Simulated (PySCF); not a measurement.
# MnN₄H₁₂ (+2): ligand-field states, part 3 of 3

PySCF 2.14.0. Atoms count from 0. The steps go on from the part before.

### Step 8. Ligand-field states: state-averaged CASSCF (angle to the S4 axis at 80°)

What the job is given:

```
{"job": {"kind": "lf", "basis": {"metal": "x2c-TZVPall", "ligand": "x2c-SVPall"}, "nevpt": true, "reuse": true}, "charge": 2, "metal": "Mn", "open_shell": "d5"}
Mn     0.000000     0.000000     0.000000
N      1.490219     1.490219     0.371607
H      1.646326     1.646326     1.367429
H      2.396965     1.242818    -0.024632
H      1.242818     2.396965    -0.024632
N     -1.490219    -1.490219     0.371607
H     -1.646326    -1.646326     1.367429
H     -2.396965    -1.242818    -0.024632
H     -1.242818    -2.396965    -0.024632
N     -1.490219     1.490219    -0.371607
H     -1.646326     1.646326    -1.367429
H     -2.396965     1.242818     0.024632
H     -1.242818     2.396965     0.024632
N      1.490219    -1.490219    -0.371607
H      1.646326    -1.646326    -1.367429
H      2.396965    -1.242818     0.024632
H      1.242818    -2.396965     0.024632
```

Method: state-averaged CASSCF of the metal d shell, SC-NEVPT2 on the averaged canonical orbitals, state-interaction spin-orbit coupling.

Standard output:

```text
basis functions 164, electrons 63, active (5e, 5o)
start from the orbitals of the previous structure
stage 1: DIIS on the effective Fock matrix, level shift 0.30
cycle   1  E = -1378.4180469183  dE = -1.378e+03  max|g| = 2.038e+00
cycle   2  E = -1381.2402846014  dE = -2.822e+00  max|g| = 4.206e-01
cycle   3  E = -1381.4592292348  dE = -2.189e-01  max|g| = 1.195e-01
cycle   4  E = -1381.4843164491  dE = -2.509e-02  max|g| = 5.888e-02
cycle   5  E = -1381.4918714813  dE = -7.555e-03  max|g| = 2.413e-02
cycle   6  E = -1381.4929588965  dE = -1.087e-03  max|g| = 1.339e-02
cycle   7  E = -1381.4934419483  dE = -4.831e-04  max|g| = 7.836e-03
cycle   8  E = -1381.4935299115  dE = -8.796e-05  max|g| = 3.801e-03
cycle   9  E = -1381.4935550436  dE = -2.513e-05  max|g| = 2.283e-03
cycle  10  E = -1381.4935630014  dE = -7.958e-06  max|g| = 1.296e-03
cycle  11  E = -1381.4935650897  dE = -2.088e-06  max|g| = 8.795e-04
cycle  12  E = -1381.4935657472  dE = -6.575e-07  max|g| = 5.122e-04
cycle  13  E = -1381.4935658935  dE = -1.462e-07  max|g| = 2.766e-04
cycle  14  E = -1381.4935659364  dE = -4.298e-08  max|g| = 1.521e-04
cycle  15  E = -1381.4935659525  dE = -1.603e-08  max|g| = 8.124e-05
cycle  16  E = -1381.4935659570  dE = -4.549e-09  max|g| = 4.262e-05
cycle  17  E = -1381.4935659585  dE = -1.431e-09  max|g| = 2.251e-05
cycle  18  E = -1381.4935659591  dE = -6.162e-10  max|g| = 1.499e-05
cycle  19  E = -1381.4935659593  dE = -2.096e-10  max|g| = 1.005e-05
cycle  20  E = -1381.4935659593  dE = -6.958e-11  max|g| = 7.266e-06
converged average energy = -1381.4935659593

 mult deg   label        CASSCF/cm-1   NEVPT2/cm-1
   6   1   6A1                 0.0           0.0
   4   1   4A2             20199.9       14403.3
   4   2   4E              22405.0       16661.4
   4   1   4B2             23567.1       17436.6
   4   1   4B1             29652.3       26957.3
   4   1   4A1             29572.3       26994.6
   4   2   4E              29734.7       27035.2
   4   1   4A1             29766.8       27100.5
   2   1   2A2             34015.9       27853.6
   2   2   2E              34207.3       28143.1
   2   1   2B1             34691.5       28633.0
   2   1   2B1             35672.5       28878.8
   4   2   4E              32867.4       28988.0
   4   1   4B2             33896.3       29500.7
   2   1   2B2             35736.8       29621.7
   2   2   2E              36480.2       29777.3
   2   1   2A1             36842.3       30355.7
   2   2   2E              38820.3       31206.2
   4   1   4B1             36980.0       32300.5
   4   1   4A1             36754.2       32357.0
   4   2   4E              38225.3       33522.2
   2   1   2A2             41777.5       33809.8
   2   2   2E              40752.1       35605.6
   2   1   2B2             40574.8       35622.2
   2   1   2A1             41571.1       37859.0
   2   1   2B1             43375.9       38636.5
   2   1   2A1             44217.5       38728.8
   4   1   4A2             42123.0       39352.4
   2   2   2E              45141.9       39379.1
   2   1   2B2             45397.0       39561.2
   2   1   2A1             48212.9       40327.0
   2   2   2E              46554.9       41368.6
   2   1   2B2             47967.6       42777.2
   4   2   4E              50292.7       44129.7
   4   1   4B1             50233.1       44141.2
   2   2   2E              50160.2       44488.8
   2   1   2A1             51088.2       44943.9
   2   1   2B1             51044.1       44995.8
   2   1   2A2             50517.7       45174.3
   2   1   2B2             50770.0       45892.1
   4   1   4A2             52140.2       47383.4
   2   2   2E              53171.3       47529.2
   2   1   2B1             53354.3       47713.7
   2   2   2E              54050.3       48309.3
   2   1   2B2             56321.0       48672.8
   2   1   2A2             55009.7       49405.3
   2   2   2E              57799.6       50928.8
   2   1   2A1             59320.7       53096.7
   2   1   2A1             60555.8       53254.5
   2   1   2B1             59114.1       53470.7
   2   2   2E              58976.7       53867.6
   4   2   4E              57645.0       53997.8
   2   1   2A2             60467.5       55700.0
   4   1   4B2             59138.7       55743.2
   2   1   2B2             60784.9       56477.2
   2   2   2E              61035.1       57319.3
   2   1   2A2             62201.8       57603.6
   2   2   2E              63408.0       58317.3
   2   1   2B1             63409.3       58823.3
   2   1   2B1             71060.7       62214.1

spin-orbit levels / cm-1
      0.00  x2  6A1 1.00
      0.80  x2  6A1 1.00
      2.40  x2  6A1 1.00
  14400.08  x2  4A2 1.00
  14405.03  x2  4A2 0.99
  16575.11  x2  4E 1.00
  16615.58  x2  4E 0.96 4B2 0.03
  16641.43  x2  4E 0.93 4B2 0.07
  16742.05  x2  4E 0.99
  17465.86  x2  4B2 0.96 4E 0.03
  17506.98  x2  4B2 0.92 4E 0.08
  26930.81  x2  4B1 0.94 4E 0.03
  26948.11  x2  4B1 0.82 4E 0.14
  26951.27  x2  4A1 0.53 4A1 0.22 4E 0.18
  26985.12  x2  4E 0.75 4A1 0.17 4B1 0.04
  26986.36  x2  4E 0.71 4B1 0.17 4A1 0.08
  26989.53  x2  4A1 0.83 4E 0.17
  27022.89  x2  4E 0.89 4A1 0.10
  27042.78  x2  4A1 0.67 4A1 0.26 2A2 0.04
  27048.23  x2  4E 0.99
  27099.04  x2  4A1 1.00
  27912.20  x2  2A2 0.82 4A1 0.09 2E 0.06
  28137.84  x2  2E 0.88 4E 0.05
  28202.65  x2  2E 0.86 2A2 0.06 4E 0.04
  28575.77  x2  2B1 0.75 2B1 0.10 4B2 0.06
  28789.91  x2  4E 1.00
  28828.30  x2  2B1 0.61 2B1 0.17 4E 0.13
  28862.57  x2  4E 0.92
  29023.63  x2  4E 0.78 2B1 0.16
  29164.52  x2  4E 0.87 4B2 0.04 2B1 0.04
```

Wall time 10 s (1 thread of Intel Xeon Platinum 8488C, shared host); peak memory 0.37 GiB.

In short:

| quantity | value |
| --- | --- |
| spin-orbit constant ζ | 304 cm⁻¹ |

Powder susceptibility:

| T (K) | χT (cm³ K/mol) | μ(eff) |
| --- | --- | --- |
| 2 | 4.285 | 5.85 |
| 20 | 4.384 | 5.92 |
| 100 | 4.385 | 5.92 |
| 300 | 4.385 | 5.92 |

### Step 9. Ligand-field states: state-averaged CASSCF (angle to the S4 axis at 90°)

What the job is given:

```
{"job": {"kind": "lf", "basis": {"metal": "x2c-TZVPall", "ligand": "x2c-SVPall"}, "nevpt": true, "reuse": true}, "charge": 2, "metal": "Mn", "open_shell": "d5"}
Mn     0.000000     0.000000     0.000000
N      1.513209     1.513209     0.000000
H      1.789219     1.789219     0.942357
H      2.366292     1.212145    -0.471179
H      1.212145     2.366292    -0.471179
N     -1.513209    -1.513209     0.000000
H     -1.789219    -1.789219     0.942357
H     -2.366292    -1.212145    -0.471179
H     -1.212145    -2.366292    -0.471179
N     -1.513209     1.513209     0.000000
H     -1.789219     1.789219     0.942357
H     -1.212145     2.366292    -0.471179
H     -2.366292     1.212145    -0.471179
N      1.513209    -1.513209     0.000000
H      1.789219    -1.789219     0.942357
H      1.212145    -2.366292    -0.471179
H      2.366292    -1.212145    -0.471179
```

Method: state-averaged CASSCF of the metal d shell, SC-NEVPT2 on the averaged canonical orbitals, state-interaction spin-orbit coupling.

Standard output:

```text
basis functions 164, electrons 63, active (5e, 5o)
start from the orbitals of the previous structure
stage 1: DIIS on the effective Fock matrix, level shift 0.30
cycle   1  E = -1357.4226082446  dE = -1.357e+03  max|g| = 5.378e+00
cycle   2  E = -1378.3268690866  dE = -2.090e+01  max|g| = 1.541e+00
cycle   3  E = -1380.9110646527  dE = -2.584e+00  max|g| = 5.388e-01
cycle   4  E = -1381.3257693955  dE = -4.147e-01  max|g| = 3.139e-01
cycle   5  E = -1381.3723147553  dE = -4.655e-02  max|g| = 3.040e-01
cycle   6  E = -1381.4407871186  dE = -6.847e-02  max|g| = 1.599e-01
cycle   7  E = -1381.4832017138  dE = -4.241e-02  max|g| = 3.887e-02
cycle   8  E = -1381.4869726905  dE = -3.771e-03  max|g| = 1.711e-02
cycle   9  E = -1381.4876979122  dE = -7.252e-04  max|g| = 9.005e-03
cycle  10  E = -1381.4878778099  dE = -1.799e-04  max|g| = 7.014e-03
cycle  11  E = -1381.4879337827  dE = -5.597e-05  max|g| = 2.878e-03
cycle  12  E = -1381.4879546497  dE = -2.087e-05  max|g| = 1.697e-03
cycle  13  E = -1381.4879610692  dE = -6.420e-06  max|g| = 1.022e-03
cycle  14  E = -1381.4879631078  dE = -2.039e-06  max|g| = 6.317e-04
cycle  15  E = -1381.4879635074  dE = -3.996e-07  max|g| = 3.812e-04
cycle  16  E = -1381.4879636365  dE = -1.291e-07  max|g| = 2.250e-04
cycle  17  E = -1381.4879636895  dE = -5.299e-08  max|g| = 1.640e-04
cycle  18  E = -1381.4879637111  dE = -2.154e-08  max|g| = 9.269e-05
cycle  19  E = -1381.4879637218  dE = -1.072e-08  max|g| = 3.368e-05
cycle  20  E = -1381.4879637235  dE = -1.708e-09  max|g| = 1.764e-05
cycle  21  E = -1381.4879637239  dE = -4.120e-10  max|g| = 1.724e-05
cycle  22  E = -1381.4879637241  dE = -1.621e-10  max|g| = 1.773e-05
cycle  23  E = -1381.4879637242  dE = -1.000e-10  max|g| = 1.481e-05
cycle  24  E = -1381.4879637243  dE = -6.685e-11  max|g| = 1.143e-05
cycle  25  E = -1381.4879637243  dE = -3.706e-11  max|g| = 9.133e-06
converged average energy = -1381.4879637243

 mult deg   label        CASSCF/cm-1   NEVPT2/cm-1
   6   1   6A1                 0.0           0.0
   4   1   4A2             18961.2       12719.4
   4   2   4E              20743.2       14401.4
   4   1   4B1             22319.3       15486.8
   2   2   2E              32704.8       26124.5
   2   1   2A2             32810.0       26173.7
   2   1   2B2             34077.6       26524.3
   2   1   2B2             33066.2       26626.1
   4   1   4B2             29548.4       26828.3
   4   1   4A1             29518.0       26928.3
   4   2   4E              29646.4       26949.3
   4   1   4A1             29781.8       27108.6
   2   1   2B1             34570.8       27971.3
   2   2   2E              35406.9       28303.2
   2   1   2A1             35700.2       28626.5
   4   2   4E              32668.0       28796.8
   2   2   2E              37397.7       29063.0
   4   1   4B1             33867.0       29586.6
   2   1   2A2             40457.7       32012.6
   4   1   4B2             36864.5       32162.0
   4   1   4A1             36651.5       32253.7
   2   2   2E              39755.7       33467.6
   4   2   4E              38351.5       33561.8
   2   1   2B1             40084.9       34333.6
   2   1   2A1             41056.4       36476.1
   2   1   2B2             42956.9       38111.1
   2   1   2A1             43764.8       38268.6
   2   1   2B1             44793.6       39213.4
   2   2   2E              44470.4       39297.3
   2   1   2A1             47162.5       39393.8
   4   1   4A2             42914.2       40015.8
   2   2   2E              46133.4       41023.9
   2   1   2B1             47389.8       42116.5
   2   2   2E              49916.9       44085.7
   4   1   4B2             50216.2       44127.3
   4   2   4E              50535.1       44397.7
   2   1   2A1             50723.9       44482.8
   2   1   2B2             50693.9       44557.7
   2   1   2A2             50308.3       44939.4
   2   1   2B1             50871.0       46031.8
   2   2   2E              53118.2       47476.9
   2   1   2B2             53311.7       47552.2
   2   2   2E              53976.3       48149.3
   4   1   4A2             52841.3       48552.5
   2   1   2B1             56649.7       49054.8
   2   1   2A2             55301.3       49604.1
   2   2   2E              57739.2       50780.0
   2   1   2A1             59359.7       52122.1
   2   2   2E              59403.4       53633.4
   2   1   2A1             60515.9       53974.8
   2   1   2B2             60279.4       54191.7
   2   1   2A2             61240.0       55805.1
   4   2   4E              59776.3       56637.3
   2   1   2B1             61791.0       57485.9
   4   1   4B1             60840.1       57824.2
   2   2   2E              62468.7       59126.8
   2   1   2A2             63199.0       59580.4
   2   2   2E              64629.0       59705.0
   2   1   2B2             64619.1       60117.7
   2   1   2B2             71417.8       63070.6

spin-orbit levels / cm-1
      0.00  x2  6A1 1.00
      1.06  x2  6A1 1.00
      3.17  x2  6A1 1.00
  12716.95  x2  4A2 1.00
  12719.51  x2  4A2 0.99
  14307.21  x2  4E 1.00
  14362.43  x2  4E 0.97
  14401.78  x2  4E 0.95 4B1 0.04
  14496.40  x2  4E 0.99
  15512.67  x2  4B1 0.98
  15547.86  x2  4B1 0.95 4E 0.05
  25949.35  x2  2E 0.83 2B2 0.06 4E 0.05
  25956.58  x2  2A2 0.47 2E 0.45
  26188.47  x2  2E 0.45 2A2 0.43 4E 0.05
  26482.11  x2  2B2 0.88 2B2 0.07
  26615.51  x2  2B2 0.70 4E 0.10 2E 0.07
  26790.91  x2  4B2 0.88 2B1 0.04 2B2 0.03
  26837.44  x2  4B2 0.94 4E 0.05
  26916.85  x2  4A1 0.86 4E 0.13
  26927.50  x2  4E 0.67 4A1 0.30
  26959.13  x2  4A1 0.57 4E 0.39
  26981.19  x2  4E 0.77 4A1 0.11 4A1 0.04
  27003.62  x2  4E 0.79 2E 0.08 4A1 0.07
  27030.94  x2  4E 0.83 2B2 0.12
  27113.95  x2  4A1 0.92 4E 0.05
  27179.72  x2  4A1 0.90 2A2 0.07
  27951.23  x2  2B1 0.77 2E 0.14 4B2 0.04
  28148.56  x2  2E 0.76 2A1 0.09 4E 0.08
  28463.64  x2  2E 0.79 2B1 0.14
  28583.63  x2  4E 0.53 2A1 0.29 2E 0.15
```

Run time: 12 s. Hardware: 1 thread of Intel Xeon Platinum 8488C, shared host; peak memory 0.37 GiB.

Key values:

| quantity | value |
| --- | --- |
| spin-orbit constant ζ | 305 cm⁻¹ |

Powder susceptibility:

| T (K) | χT (cm³ K/mol) | μ(eff) |
| --- | --- | --- |
| 2 | 4.228 | 5.82 |
| 20 | 4.383 | 5.92 |
| 100 | 4.385 | 5.92 |
| 300 | 4.385 | 5.92 |

### Step 10. Ligand field across the series

From the NEVPT2 states (cm⁻¹; the spread is that of the fitted one-electron ligand-field levels):

| step | setting | ground state | next state | orbital spread | Racah B | ζ | μ(eff), 300 K |
| --- | --- | --- | --- | --- | --- | --- | --- |
| 2 | as given | 6A1 | 4T1 at 23909 | 3861 | 855 | 300 | 5.92 |
| 3 | angle to the S4 axis at 45 | 6A1 | 4E at 22538 | 5792 | 860 | 301 | 5.92 |
| 4 | angle to the S4 axis at 50 | 6A1 | 4E at 23208 | 4877 | 856 | 300 | 5.92 |
| 5 | angle to the S4 axis at 60 | 6A1 | 4A2 at 22154 | 5969 | 858 | 300 | 5.92 |
| 6 | angle to the S4 axis at 65 | 6A1 | 4A2 at 20236 | 8214 | 868 | 301 | 5.92 |
| 7 | angle to the S4 axis at 72 | 6A1 | 4A2 at 17357 | 11523 | 889 | 302 | 5.92 |
| 8 | angle to the S4 axis at 80 | 6A1 | 4A2 at 14403 | 14883 | 923 | 304 | 5.92 |
| 9 | angle to the S4 axis at 90 | 6A1 | 4A2 at 12719 | 16826 | 944 | 305 | 5.92 |

### Step 11. Outcome

This closing draws on all 3 parts.

```
                                                         quantity       value
            spin-orbit constant ζ (step 2, state-averaged CASSCF)    300 cm⁻¹
ground multiplicity, μ(eff) at 300 K (step 2, 4 donors at 2.14 Å)  6, 5.92 μB
ground multiplicity, μ(eff) at 300 K (step 3, 4 donors at 2.14 Å)  6, 5.92 μB
ground multiplicity, μ(eff) at 300 K (step 4, 4 donors at 2.14 Å)  6, 5.92 μB
ground multiplicity, μ(eff) at 300 K (step 5, 4 donors at 2.14 Å)  6, 5.92 μB
ground multiplicity, μ(eff) at 300 K (step 6, 4 donors at 2.14 Å)  6, 5.92 μB
ground multiplicity, μ(eff) at 300 K (step 7, 4 donors at 2.14 Å)  6, 5.92 μB
ground multiplicity, μ(eff) at 300 K (step 8, 4 donors at 2.14 Å)  6, 5.92 μB
ground multiplicity, μ(eff) at 300 K (step 9, 4 donors at 2.14 Å)  6, 5.92 μB
```

What this shows: In step 2, χT goes from 4.39 at 2 K to 4.39 cm³ K/mol at 300 K: nearly flat, so one level governs the whole range. The spread of the ligand-field levels runs from 3861 cm⁻¹ (as given) to 16826 cm⁻¹ (angle to the S4 axis at 90); μ(eff) at 300 K: 5.92 μB.
